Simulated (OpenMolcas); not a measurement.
# SiCl2OF (SMILES [O][Si](F)(Cl)Cl): a chain of runs, part 3 of 4

OpenMolcas 26.06. Earlier steps stand in the parts before.

## 5. An energy scan at SC-NEVPT2(3,3)/ANO-R1 (sfX2C, RICD fitting, pt2 variant SC-NEVPT2) (run 4)

step4.input

```
>>> EXPORT MOLCAS_PRINT=2
>>> COPY $CurrDir/step2.RasOrb $Project.RasOrb
>>> ForEach K in (1, 2, 3, 4, 5, 6, 7, 8, 9)
&GATEWAY
Coord=$CurrDir/point$K.xyz
Basis=ANO-R1
Group=NoSym
RICD
&SEWARD
&RASSCF
FileOrb=$Project.RasOrb
Spin=2
Nactel=3 0 0
Inactive=31
Ras2=3
OrbListing=Nothing
&CASPT2
SC-NEVPT2
Frozen=17
>>> EndDo
```

Run with:

```bash
$ export MOLCAS_MEM=1860
$ pymolcas step4.input > step4.log
```

Output:

```text
--- Start Module: gateway ---

                                              &GATEWAY

                       available to each process: 1.9 GB of memory, 1 thread

++    Symmetry information:
      ---------------------

                    Character Table for C1

                             E
                    a        1  x, y, xy, Rz, z, xz, Ry, yz, Rx, I
--

++    Basis set information:
      ----------------------

      Basis set label: O.ANO-R...3S2P1D.

      Electronic valence basis set:
      ------------------
      Associated Effective Charge   8.000000 au
      Associated Actual Charge      8.000000 au
      Nuclear Model: Finite nucleus - Gaussian distribution
        Gaussian exponent, Xi/bohr**(-2):  5.86314E+08

      Shell  nPrim  nBasis  Cartesian Spherical Contaminant
         s      13       3        X
         p       8       2        X
         d       4       1                 X

      Basis set label: SI.ANO-R...4S3P1D.

      Electronic valence basis set:
      ------------------
      Associated Effective Charge  14.000000 au
      Associated Actual Charge     14.000000 au
      Nuclear Model: Finite nucleus - Gaussian distribution
        Gaussian exponent, Xi/bohr**(-2):  4.34677E+08

      Shell  nPrim  nBasis  Cartesian Spherical Contaminant
         s      16       4        X
         p      11       3        X
         d       7       1                 X

      Basis set label: F.ANO-R...3S2P1D.

      Electronic valence basis set:
      ------------------
      Associated Effective Charge   9.000000 au
      Associated Actual Charge      9.000000 au
      Nuclear Model: Finite nucleus - Gaussian distribution
        Gaussian exponent, Xi/bohr**(-2):  5.35469E+08

      Shell  nPrim  nBasis  Cartesian Spherical Contaminant
         s      13       3        X
         p       8       2        X
         d       4       1                 X

      Basis set label: CL.ANO-R...4S3P1D.

      Electronic valence basis set:
      ------------------
      Associated Effective Charge  17.000000 au
      Associated Actual Charge     17.000000 au
      Nuclear Model: Finite nucleus - Gaussian distribution
        Gaussian exponent, Xi/bohr**(-2):  3.84638E+08

      Shell  nPrim  nBasis  Cartesian Spherical Contaminant
         s      17       4        X
         p      11       3        X
         d       7       1                 X
--

++    Molecular structure info:
      -------------------------

                    ************************************************
                    **** Cartesian Coordinates / bohr, angstrom ****
                    ************************************************

     Center  Label                x              y              z                     x              y              z
        1      O1               2.098186      -2.077879       0.898058              1.110312      -1.099566       0.475232
        2      SI2             -0.175533      -0.030171       0.370636             -0.092888      -0.015966       0.196132
        3      F3              -1.784846       0.331647       2.477620             -0.944500       0.175500       1.311100
        4      CL4             -2.236468      -1.501323      -2.464709             -1.183488      -0.794466      -1.304268
        5      CL5              1.475521       3.300093      -0.420971              0.780812       1.746334      -0.222768

                    ***************************************
                    *    InterNuclear Distances / bohr    *
                    ***************************************

               1 O1            2 SI2           3 F3            4 CL4           5 CL5
    1 O1       0.000000
    2 SI2      3.105008        0.000000
    3 F3       4.835159        2.675852        0.000000
    4 CL4      5.516325        3.801437        5.290592        0.000000
    5 CL5      5.572264        3.800431        5.276693        6.403853        0.000000

                    *******************************************
                    *    InterNuclear Distances / angstrom    *
                    *******************************************

               1 O1            2 SI2           3 F3            4 CL4           5 CL5
    1 O1       0.000000
    2 SI2      1.643100        0.000000
    3 F3       2.558656        1.416000        0.000000
    4 CL4      2.919114        2.011634        2.799661        0.000000
    5 CL5      2.948715        2.011102        2.792306        3.388773        0.000000
--

            Nuclear Potential Energy            375.38632618 au

--- Stop Module: gateway /rc=_RC_ALL_IS_WELL_ ---
--- Module gateway spent 1 second ---

--- Start Module: seward ---

                                              &SEWARD

                       available to each process: 1.9 GB of memory, 1 thread

               SEWARD will generate:
                  Multipole Moment integrals up to order  2
                  Kinetic Energy integrals
                  Nuclear Attraction integrals (finite nuclei - Gaussian type)
                  One-Electron Hamiltonian integrals
                  Velocity integrals
                  Relativistic X2C integrals
                  Orbital angular momentum around ( -0.2398   0.2643  -0.2190 )
                  Velocity quadrupole around ( -0.2398   0.2643  -0.2190 )
                  Atomic mean-field integrals
                  RI decomposed two-electron repulsion integrals stored Cholesky style
                   - acCD auxiliary basis
                   - CD Threshold:   1.00E-04

[... 101 lines left out ...]
                                         RASSCF iterations: Energy and convergence statistics
[... 23 lines left out ...]
      conf/sym  111     Coeff  Weight
[... 24 lines left out ...]
      Final state energy(ies):
[... 112 lines left out ...]
      Spin density orbitals for root   1 are written to the SPDORB.1 file
[... 93 lines left out ...]
      Reference energy:       -1386.0467098410
[... 16 lines left out ...]
      Total energy:           -1386.7172272389
[... 274 lines left out ...]
      Convergence after 19 iterations
[... 16 lines left out ...]
      Natural orbitals and occupation numbers for root  1
[... 23 lines left out ...]
::    RASSCF root number  1 Total energy:  -1386.07286386
[... 120 lines left out ...]
 ###    WARNING: User changed nr of frozen orbitals.                         ###
[... 84 lines left out ...]
      Total energy:           -1386.7426046012
[... 15 lines left out ...]
      Reference weight:           0.82421
[... 279 lines left out ...]
      Note: transformation to natural orbitals
[... 12 lines left out ...]
      *                                                    Final results                                                     *
[... 20 lines left out ...]
      Von Neumann Entropy (Root   1) =  0.58044
[... 165 lines left out ...]
      Imaginary shift                            0.00
[... 40 lines left out ...]
      Reference weight:           0.82193
[... 27 lines left out ...]
::    SC-NEVPT2 Root  1     Total energy:  -1386.72933538
[... 269 lines left out ...]
      printout of CI-coefficients larger than  0.05 for root  1
[... 12 lines left out ...]
++    Final optimization conditions:
[... 46 lines left out ...]
      Dipole Moment (debye):
[... 153 lines left out ...]
 Compute H0 matrices for state    1
[... 29 lines left out ...]
  FINAL SC-NEVPT2 RESULT:
[... 200 lines left out ...]
      Nuclear repulsion energy =  342.81466005
[... 90 lines left out ...]
      energy=   -1385.960043
[... 15 lines left out ...]
      RASSCF energy for state  1                  -1385.96004308
[... 120 lines left out ...]
      Natural orbitals for root   1 are written to the RASORB.1 file
[... 92 lines left out ...]
  FINAL PC-NEVPT2 RESULT:
[... 15 lines left out ...]
      Reference energy:       -1385.9600430774
[... 266 lines left out ...]
                                         RASSCF iterations: Energy and convergence statistics
[... 23 lines left out ...]
      conf/sym  111     Coeff  Weight
[... 24 lines left out ...]
      Final state energy(ies):
[... 111 lines left out ...]
      Spin density orbitals for root   1 are written to the SPDORB.1 file
[... 93 lines left out ...]
      Reference energy:       -1385.9097700672
[... 16 lines left out ...]
      Total energy:           -1386.5490657952
[... 274 lines left out ...]
      Convergence after 13 iterations
[... 17 lines left out ...]
      Natural orbitals and occupation numbers for root  1
[... 23 lines left out ...]
::    RASSCF root number  1 Total energy:  -1385.88428128
[... 120 lines left out ...]
 ###    WARNING: User changed nr of frozen orbitals.                         ###
[... 84 lines left out ...]
      Total energy:           -1386.5120171044
[... 15 lines left out ...]
      Reference weight:           0.82627
[... 280 lines left out ...]
      Note: transformation to natural orbitals
[... 14 lines left out ...]
      *                                                    Final results                                                     *
[... 20 lines left out ...]
      Von Neumann Entropy (Root   1) =  1.48601
[... 165 lines left out ...]
      Imaginary shift                            0.00
[... 40 lines left out ...]
      Reference weight:           0.82726
[... 27 lines left out ...]
::    SC-NEVPT2 Root  1     Total energy:  -1386.50030016
[... 269 lines left out ...]
      printout of CI-coefficients larger than  0.05 for root  1
[... 14 lines left out ...]
++    Final optimization conditions:
[... 46 lines left out ...]
      Dipole Moment (debye):
[... 26 lines left out ...]
      LoProp population analysis for root number:  1
      -----------------------------------------------

++    LoProp analysis:
      ----------------

++    Static properties:
      ------------------

      LoProp Charges per center

                   O1       SI2      F3       CL4      CL5
      Nuclear      8.0000  14.0000   9.0000  17.0000  17.0000
      Electronic  -8.3706 -13.1715  -9.0003 -17.2293 -17.2282

      Total       -0.3706   0.8285  -0.0003  -0.2293  -0.2282
--

      Natural Bond Order analysis for root number:  1

++    Natural Bond Order analysis
      ---------------------------
      Based on LoProp computed density
      -------------------------------------------------------------------------------------
      Atom A       Atom B       Bond Order
      -------------------------------------------------------------------------------------
      NBO located      0.999 non-bonded electrons on atom O1
      NBO located      0.995 non-bonded electrons on atom SI2
      NBO located      1.000 non-bonded electrons on atom SI2
      NBO located      0.999 non-bonded electrons on atom SI2
      NBO located      0.998 non-bonded electrons on atom SI2
      NBO located      0.998 non-bonded electrons on atom SI2
      NBO located      1.000 non-bonded electrons on atom F3
      NBO located      1.001 non-bonded electrons on atom F3
      NBO located      0.998 non-bonded electrons on atom CL4
      NBO located      1.000 non-bonded electrons on atom CL4
      NBO located      1.000 non-bonded electrons on atom CL4
      NBO located      1.000 non-bonded electrons on atom CL4
      NBO located      1.000 non-bonded electrons on atom CL4
      NBO located      1.002 non-bonded electrons on atom CL5
      NBO located      0.998 non-bonded electrons on atom CL5
      NBO located      1.000 non-bonded electrons on atom CL5
      NBO located      1.000 non-bonded electrons on atom CL5
      NBO located      1.000 non-bonded electrons on atom CL5
      NBO located      1.000 non-bonded electrons on atom CL5
      The remaining   14.688 electrons are to be considered as diffuse
--

--

      Average orbitals are written to the RASORB file
      Natural orbitals for root   1 are written to the RASORB.1 file
      Spin density orbitals for root   1 are written to the SPDORB.1 file

--- Stop Module: rasscf /rc=_RC_ALL_IS_WELL_ ---
--- Module rasscf spent 1 second ---

--- Start Module: caspt2 ---

                                              &CASPT2

                       available to each process: 1.9 GB of memory, 1 thread

 ###############################################################################
 ###    WARNING: User changed nr of frozen orbitals.                         ###
 ###############################################################################

++    Wave function specifications:
      -----------------------------

      Number of closed shell electrons          28
      Number of electrons in active shells       3
      Max number of holes in RAS1 space          0
      Max number of electrons in RAS3 space      0
      Number of inactive orbitals               14
      Number of active orbitals                  3
      Number of secondary orbitals              48
      Spin quantum number                      0.5
      State symmetry                             1
      Number of CSFs                             8
      Number of CASSCF root(s) available         1
      NEVPT2 state passed to geometry opt.       1
      A file JOBMIX will be created
      This is a CASSCF or RASSCF reference function
--

++    Orbital specifications:
      -----------------------

      Symmetry species                           1
                                                 a
      Frozen orbitals                           17
      Inactive orbitals                         14
      Active orbitals                            3
      Secondary orbitals                        48
      Deleted orbitals                           0
      Number of basis functions                 82
--

++    NEVPT2 specifications:
      ----------------------

      Type of calculation                        SS-NEVPT2
      Internal contraction for energies          partially and strongly contracted
                                                 (PC-NEVPT2 and SC-NEVPT2)
      Denominator threshold for SC-NEVPT2        1.00E-09
      Fock operator                              state-specific
      0th-order Hamiltonian                      DYALL
      IPEA shift                                 0.00
      Real shift                                 0.00
      Imaginary shift                            0.00
      The input orbitals will be transformed to quasi-canonical
--

--------------------------------------------------------------------------------
 Estimated memory requirements:
  POLY3 :                   250248
  RHS:                      513860
  SIGMA :                   496960
  PRPCTL:                        0
 Available workspace:    232486838

++ NEVPT2 computation for group   1

********************************************************************************
 Multi-State initialization phase begins for group   1
--------------------------------------------------------------------------------
********************************************************************************
 Compute H0 matrices for state    1
--------------------------------------------------------------------------------
--------------------------------------------------------------------------------
 H0 matrices have been computed.

********************************************************************************
  NEVPT2 EQUATION SOLUTION
--------------------------------------------------------------------------------

  Total nr of NEVPT2 parameters:
   Before reduction:      376233
   After  reduction:      369930

 Variance of |WF0>:       2.2740648329
-----------------------------------------------------------------------------------------------------------------------------

  FINAL PC-NEVPT2 RESULT:

      Reference energy:       -1385.8760260576
      E2 (Non-variational):      -0.6224254753
      E2 (Variational):          -0.6224254753
      Total energy:           -1386.4984515329
      Residual norm:              0.0000000000
      Reference weight:           0.82752

      Contributions to the PC-NEVPT2 correlation energy
      Active & Virtual Only:         -0.0007430771
      One Inactive Excited:          -0.1153856613
      Two Inactive Excited:          -0.5062967369

  FINAL SC-NEVPT2 RESULT:

      Reference energy:       -1385.8760260576
      E2 (Non-variational):      -0.6224032190
      E2 (Variational):          -0.6224032190
      Total energy:           -1386.4984292765
      Residual norm:              0.0000000000
      Reference weight:           0.82755

      Contributions to the SC-NEVPT2 correlation energy
      Active & Virtual only:         -0.0007431311
      One Inactive Excited:          -0.1153635200
      Two Inactive Excited:          -0.5062965679

   (Skip denominator check etc. with SC-NEVPT2 wavefunction)

   (Skipping property calculation,
    use PROP keyword to activate)
--

  Total SC-NEVPT2 energies:
::    SC-NEVPT2 Root  1     Total energy:  -1386.49842928

  A NEW JOBIPH FILE NAMED 'JOBMIX' IS PREPARED.
********************************************************************************
--- Stop Module: caspt2 /rc=_RC_ALL_IS_WELL_ ---

>>> END FOREACH

.##################.
.# Happy landing! #.
.##################.

    Timing: Wall=73.55 User=67.68 System=5.53
```

Run time: 74 s. Hardware: 1 thread of Intel Xeon 6975P-C (Granite Rapids), shared host; peak memory 0.089 GiB.

The scan, from its lowest point:

```
F3–Si2 (Å)  energy (kJ/mol)
     1.416             65.6
     1.574              0.0
     1.731             33.8
     1.967            156.0
     2.282            336.0
     2.675            507.1
     3.148            604.7
     3.777            635.2
     4.721            640.1
```

(Part 3 of 4 ends here.)
